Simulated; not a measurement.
# In2Ga3P5: a closer look at a trial structure, part 2 of 2

This session takes a relaxed cell of In2Ga3P5 and sets out to see whether it has a gap, which orbitals make up the states near it and how charge is shared.

DFT PBE, scalar-relativistic, plane waves, PAW.

### 3 The same system, input altered

input.yaml reads:

```yaml
crystal:
  lattice:
    - [1.889794898, 1.091073593, 15.1822199502]
    - [-1.889794898, 1.091073593, 15.1822199502]
    - [0.0, -2.1821471861, 15.1822199502]
  atoms:
    - { symbol: In, position: [0.2025534585, 0.2025534585, 0.2025534585] }
    - { symbol: In, position: [0.7974465415, 0.7974465415, 0.7974465415] }
    - { symbol: Ga, position: [0.0, 0.0, 0.0] }
    - { symbol: Ga, position: [0.6031473345, 0.6031473345, 0.6031473345] }
    - { symbol: Ga, position: [0.3968526655, 0.3968526655, 0.3968526655] }
    - { symbol: P, position: [0.302056209, 0.302056209, 0.302056209] }
    - { symbol: P, position: [0.906538994, 0.906538994, 0.906538994] }
    - { symbol: P, position: [0.5, 0.5, 0.5] }
    - { symbol: P, position: [0.093461006, 0.093461006, 0.093461006] }
    - { symbol: P, position: [0.697943791, 0.697943791, 0.697943791] }
basis:
  ecutwfc: 420
kpoints:
  mp_grid: { grid: [12, 12, 12] }
hamiltonian:
  xc: pbe
  hubbard: { sites: [{ species: In, l: p, u_eff: 20.0 }] }
scf:
  occupations: { method: gaussian, width: 0.1 }
  max_iter: 75
output:
  forces: true
  eigenvalues: true
  stress: true
```

Started as:

```
> dft run input.yaml --threads 4 --pin off --max-ram 8192MiB --backend cpu --events-out ev --progress --plain --runs-dir out
```

Log:

```text
Warning: RAYON_NUM_THREADS=4 ignored (pool sized by the plan → 4); use --threads N
basis.fft_grid_basis auto: the FFT boxes are laid along the combinations [[1, 0, -1], [0, 1, -1], [0, 0, 1]] of the cell's own vectors, 3.780, 3.780 and 15.338 Å long. The dense box has 27×27×108 points. Along the cell's own vectors, as sized, it would have 108×108×108, 16.00 times as many. Of the 12 symmetry operations that the crystal satisfies within crystal.symmetry.tolerance (time reversal apart; of a slab, those that keep its plane) the dense box along the cell's own vectors carries 12, and the one as laid loses 8 of those. basis.fft_grid_basis: typed keeps the cell's own vectors: state it where this run's energies or levels are differenced outside the engine with another run's, or held beside a run that keeps those vectors.
In: projections on atomic orbitals take those of the free atom [Kr] 4d10 5s2 5p1, of charge +0.00 (hamiltonian.pseudopotentials.projection_atoms); the dataset's partial waves leave at most 3.8e-6 of an orbital's norm unspanned inside its sphere
Ga: projections on atomic orbitals take those of the free atom [Ar] 3d10 4s2 4p1, of charge +0.00 (hamiltonian.pseudopotentials.projection_atoms); the dataset's partial waves leave at most 1.1e-6 of an orbital's norm unspanned inside its sphere
P: projections on atomic orbitals take those of the free atom [Ne] 3s2 3p3, of charge +0.00 (hamiltonian.pseudopotentials.projection_atoms); the dataset's partial waves leave at most 1.0e-7 of an orbital's norm unspanned inside its sphere
Engine: dft, x86_64-unknown-linux-gnu
Pseudopotentials: kind: paw
Pseudopotential: In, paw, valence charge 13, recommended cutoff 420 eV (normal), In.paw
Pseudopotential: Ga, paw, valence charge 13, recommended cutoff 420 eV (normal), Ga.paw
Pseudopotential: P, paw, valence charge 5, recommended cutoff 420 eV (normal), P.paw
Functional definition: PBE
  parameter kappa = 0.804
  parameter beta = 0.06672455060314922
  exchange = pbe_x(kappa = kappa, mu = beta*pi^2/3)
  correlation = pbe_c(beta = beta)
Crystal: 10 atoms, lattice volume = 187.826 Å³
Basis set: ecut = 420 eV, 3657 PW (Γ), FFT grids on a1−a3, a2−a3, a3, exchange–correlation on 54×54×216 points (8 copies of the dense FFT grid, shifted against one another)
Bands: 55, of which v1, the nominal top of the filled ones, is band 45 counted from 1 (44 counted from 0)
Symmetry: 12 space group operations
Space group: R-3m (ITA 166), of the structure as read, at distance tolerance 5.7e-5 Å
k-points: 189 of 1728
Non-local potential: In, projectors of the file, l = 0: 2, l = 1: 2, l = 2: 2, l = 3: 2
Non-local potential: Ga, projectors of the file, l = 0: 2, l = 1: 2, l = 2: 3, l = 3: 1
Non-local potential: P, projectors of the file, l = 0: 2, l = 1: 2, l = 2: 2
PAW form: soft (Blöchl's): semilocal exchange-correlation on the pseudo side does not see the compensation charge
PAW one-centre angular grid: In, 590 points (default); XC on 64 Gauss nodes
PAW one-centre angular grid: Ga, 590 points (default); XC on 64 Gauss nodes
PAW one-centre angular grid: P, 110 points (default); XC on 64 Gauss nodes
Initial density: superposition of atomic densities (chi_scale 0.1, normalization cell, long waves of neutral atoms under a Hubbard term (reshape's long-wave potential 0.42 eV rms, cloud 2.49 Å wide))
Initial wavefunctions: pseudopotential atomic-orbital guess
Functional: x = pbe(κ = 0.804, μ = 0.2195149727645171), c = pbe(β = 0.06672455060314922)
SCF iter   1: F=—  HF=-26306.704582 eV  |F-HF|=—  |Δ(HF+E_count)|=         —  Δρ=4.56e-2  dr2=1.17e1  ethr=3.10e-3  ⟨swp⟩=11.6  Hψ=56013  notcnv=0  defer=34
preconditioner: auto → Kerker (q_TF=auto, 2.413 Å⁻¹)  [metal: Δε(μ)=0.004 eV  Ē_g=13.287 eV  σ=0.100 eV  W_gap=0.02  n_scr=52 (ndim 8)  ℏωp=25.7 eV  f_vac=0.000  D(μ)=7.14/eV (n_scr^D=60)]
SCF iter   2: F=—  HF=-26305.344578 eV  |F-HF|=—  |Δ(HF+E_count)|=    1.36e0  Δρ=2.79e-2  dr2=1.19e1  ethr=3.10e-3  ⟨swp⟩=2.4  Hψ=16015  notcnv=0  defer=694
SCF iter   3: F=—  HF=-26304.522077 eV  |F-HF|=—  |Δ(HF+E_count)|=   8.23e-1  Δρ=1.58e-2  dr2=5.35e0  ethr=3.10e-3  ⟨swp⟩=2.4  Hψ=11399  notcnv=0  defer=694
SCF iter   4: F=—  HF=-26304.077409 eV  |F-HF|=—  |Δ(HF+E_count)|=   4.45e-1  Δρ=1.13e-2  dr2=4.34e0  ethr=3.10e-3  ⟨swp⟩=3.0  Hψ=17008  notcnv=0  defer=708
SCF iter   5: F=—  HF=-26303.975135 eV  |F-HF|=—  |Δ(HF+E_count)|=   1.02e-1  Δρ=2.82e-3  dr2=5.11e-2  ethr=3.10e-3  ⟨swp⟩=1.7  Hψ=10119  notcnv=0  defer=698
SCF iter   6: F=—  HF=-26303.975801 eV  |F-HF|=—  |Δ(HF+E_count)|=   6.67e-4  Δρ=8.76e-4  dr2=6.62e-3  ethr=5.68e-5  ⟨swp⟩=2.3  Hψ=17571  notcnv=0  defer=702
SCF iter   7: F=—  HF=-26303.975981 eV  |F-HF|=—  |Δ(HF+E_count)|=   1.80e-4  Δρ=5.35e-4  dr2=1.38e-3  ethr=7.35e-6  ⟨swp⟩=2.0  Hψ=12586  notcnv=0  defer=702
SCF iter   8: F=—  HF=-26303.975982 eV  |F-HF|=—  |Δ(HF+E_count)|=   8.44e-7  Δρ=1.91e-4  dr2=2.64e-4  ethr=1.54e-6  ⟨swp⟩=2.0  Hψ=15647  notcnv=0  defer=702
SCF iter   9: F=—  HF=-26303.976030 eV  |F-HF|=—  |Δ(HF+E_count)|=   4.85e-5  Δρ=5.36e-5  dr2=4.16e-5  ethr=2.93e-7  ⟨swp⟩=2.0  Hψ=13205  notcnv=0  defer=702
SCF iter  10: F=—  HF=-26303.976102 eV  |F-HF|=—  |Δ(HF+E_count)|=   7.20e-5  Δρ=2.02e-5  dr2=4.47e-6  ethr=4.62e-8  ⟨swp⟩=1.1  Hψ=9908  notcnv=0  defer=702
SCF iter  11: F=—  HF=-26303.976103 eV  |F-HF|=—  |Δ(HF+E_count)|=   1.12e-7  Δρ=1.04e-5  dr2=7.47e-7  ethr=4.96e-9  ⟨swp⟩=2.0  Hψ=12883  notcnv=0  defer=702
SCF iter  12: F=-26303.976102 eV  HF=-26303.976102 eV  |F-HF|=8.11e-8  |Δ(HF+E_count)|=   1.31e-7  Δρ=4.23e-6  dr2=9.50e-8  ethr=1.11e-10  ⟨swp⟩=13.5  Hψ=58249  notcnv=0
SCF 1 converged in 12 iterations: F = -26303.976102 eV  dr2 = 9.50e-8
SCF converged after 12 iterations
Free energy (F): -26303.976102 eV
Harris-Foulkes:  -26303.976102 eV  (|F-HF|=8.11e-8)
Internal energy: -26303.942834 eV  (E = F + TS)
E sigma→0 (E₀):  -26303.959468 eV
Entropy (-TS):   -0.033269 eV (-3.327 meV/atom)
Fermi energy:    9.986366 eV
--- Per-component energies (eV) ---
  E_band       = -64.108084
  E_kinetic    = 1193.107194
  E_local      = -8531.728796  (includes V_loc(G=0)·N_el)
  E_nonlocal   = 2188.650319
  E_hartree    = 3816.327005
  E_xc         = -948.465881
  E_vxc        = -680.010873  (∫ρ·V_xc dr)
  E_hubbard    = 13.509464  (on-site DFT+U / exact-exchange correction)
  E_vhub       = 11.503215  (the Hubbard potential's part of the band-sum identity)
  E_paw        = -17124.105871  (= ΣΔE_a)
  E_vpaw       = -1878.277671  (= ΣTr[D̂ρ^β])
  E_aug_tail   = -0.000288  (compensation charges beyond the density's cutoff)
  E_ewald      = -6911.235979
  E_smearing   = -0.033269  (= −TS)
  E_closure    = 0.000000  (closes the sum)
  Σ components = -26303.976102   (vs F -26303.976102, Δ=0.00e0)
--- Forces (eV/Å), atoms counted from 1 ---
  atom   1  In    -0.00000000     0.00000000    -0.27849469
  atom   2  In     0.00000000    -0.00000000     0.27849469
  atom   3  Ga    -0.00000000    -0.00000000    -0.00000000
  atom   4  Ga     0.00000000     0.00000000    -0.57901642
  atom   5  Ga     0.00000000    -0.00000000     0.57901642
  atom   6  P      0.00000000    -0.00000000     0.10880461
  atom   7  P      0.00000000    -0.00000000     2.26503937
  atom   8  P     -0.00000000     0.00000000     0.00000000
  atom   9  P      0.00000000     0.00000000    -2.26503937
  atom  10  P      0.00000000     0.00000000    -0.10880461
  max |Σ_I F_I| component: 4.58e-16 eV/Å
--- Stress (GPa, compression-positive) ---
        8.982219       0.000000      -0.000000
        0.000000       8.982219       0.000000
       -0.000000       0.000000       8.899779
  P = ⅓ Tr σ = 8.9547 GPa (89.547 kbar)
--- Band table (eV; the first three rows and the last of 189) ---
  k-point 0: bands = ["-6.6461", "-6.6461", "-6.6259", "-6.6259", "-6.5801", "-6.5789", "-6.5445", "-6.5445", "-6.5135", "-6.5135", "-4.6396", "-4.6396", "-4.6195", "-4.6195", "-4.6120", "-4.6120", "-4.6068", "-4.5944", "-4.5904", "-4.5834", "-4.5834", "-4.5642", "-4.5642", "-4.5481", "-4.5481", "-3.1271", "-2.1974", "-1.6884", "-0.6152", "0.6857", "2.6254", "3.5186", "6.5234", "6.5620", "9.6136", "9.6136", "9.6547", "9.6547", "9.6778", "9.6778", "9.7790", "9.7790", "9.9264", "9.9264", "10.0914", "10.4973", "12.5142", "12.5317", "12.8905", "13.0728", "13.0728", "13.7611", "14.3638", "14.3638", "14.6180"]
  k-point 1: bands = ["-6.6513", "-6.6384", "-6.6290", "-6.6181", "-6.5745", "-6.5722", "-6.5491", "-6.5467", "-6.5178", "-6.5133", "-4.6479", "-4.6379", "-4.6259", "-4.6187", "-4.6142", "-4.6109", "-4.6047", "-4.5937", "-4.5887", "-4.5823", "-4.5812", "-4.5652", "-4.5632", "-4.5504", "-4.5474", "-2.7720", "-2.0570", "-1.6183", "-0.5012", "0.7052", "2.7151", "3.5852", "6.4133", "6.5376", "8.6539", "8.7792", "9.1018", "9.1787", "9.3897", "9.5076", "9.6637", "9.7549", "9.8851", "10.0490", "10.0633", "11.4445", "12.1794", "12.8679", "13.0115", "13.2749", "13.2797", "13.5520", "14.0286", "14.5332", "14.8762"]
  k-point 2: bands = ["-6.6686", "-6.6400", "-6.6182", "-6.5976", "-6.5765", "-6.5611", "-6.5511", "-6.5419", "-6.5277", "-6.5129", "-4.6714", "-4.6414", "-4.6347", "-4.6212", "-4.6172", "-4.6072", "-4.6010", "-4.5931", "-4.5839", "-4.5784", "-4.5748", "-4.5656", "-4.5600", "-4.5554", "-4.5452", "-2.2971", "-1.5596", "-1.3928", "-0.1986", "0.7759", "2.9624", "3.7555", "5.9548", "6.2751", "7.3403", "7.6238", "8.3572", "8.5198", "8.8942", "8.9502", "9.1270", "9.5827", "9.7402", "9.9602", "10.1923", "11.0699", "11.6341", "12.5580", "12.8467", "13.4961", "13.7588", "14.2354", "14.5370", "14.6969", "14.9183"]
  k-point 188: bands = ["-6.6461", "-6.6461", "-6.6259", "-6.6259", "-6.5801", "-6.5789", "-6.5445", "-6.5445", "-6.5135", "-6.5135", "-4.6396", "-4.6396", "-4.6195", "-4.6195", "-4.6120", "-4.6120", "-4.6068", "-4.5944", "-4.5904", "-4.5834", "-4.5834", "-4.5642", "-4.5642", "-4.5481", "-4.5481", "-3.0155", "-2.4006", "-1.1636", "-1.0622", "1.0226", "2.0212", "4.7299", "4.7687", "8.3526", "8.5332", "9.6138", "9.6138", "9.6552", "9.6552", "9.6759", "9.6759", "9.7804", "9.7804", "9.9263", "9.9263", "11.6987", "11.9336", "12.5474", "12.9180", "13.0646", "13.0646", "13.8107", "14.3951", "14.3951", "14.4247"]
Occupation matrices written to <dir>
```

It took 88 s on 4 threads of Intel Xeon at 2.50GHz (Skylake/Cascade Lake), shared host; peak memory 2.8 GiB.

### 4 A look at that input

The program finished normally, with warnings (filled band counts differ across k points). It gives a largest force of 2.3 eV/Å, far from the sound run.

Look at the input: hamiltonian.hubbard.sites is [{species: In, l: p, u_eff: 20.0}]. The Hubbard parameter is far from any physical value.

To undo it: delete hamiltonian.hubbard.sites.

| run | ending | energy change | pressure (GPa) | gap (eV) | force (eV/Å) | cycles | time |
| --- | --- | --- | --- | --- | --- | --- | --- |
| step 2 | converged | 0 | 0.0 | 0.00 | 0.00 | 9 | 3.9 min |
| altered | converged | +1.91 eV/atom (Hubbard term changed: no physical gain or loss) | 9.0 | 0.00 | 2.27 | 12 | 88 s |

Changing the Hubbard U moves the energy by +1.91 eV/atom, and the pressure goes from 0.0 to 9.0 GPa and the largest force goes from 0.00 to 2.27 eV/Å. The U term adds an energy of its own, so the shift says nothing about which run is better.

### 5 Results

The summary covers parts 1 to 2.

| quantity | value |
| --- | --- |
| gap | none (metal) |
| states at the Fermi level | 5.92 per eV per cell |
| Bader charges | In +0.87, Ga +0.75 to +0.76, P -0.90 to -0.74 e |

What this shows: There is no gap at this level. Of the projected weight within 0.25 eV of the Fermi level, the largest part is P 3p (75 %). Bader charges reach 0.9 e, so charge transfer in this metal is moderate.
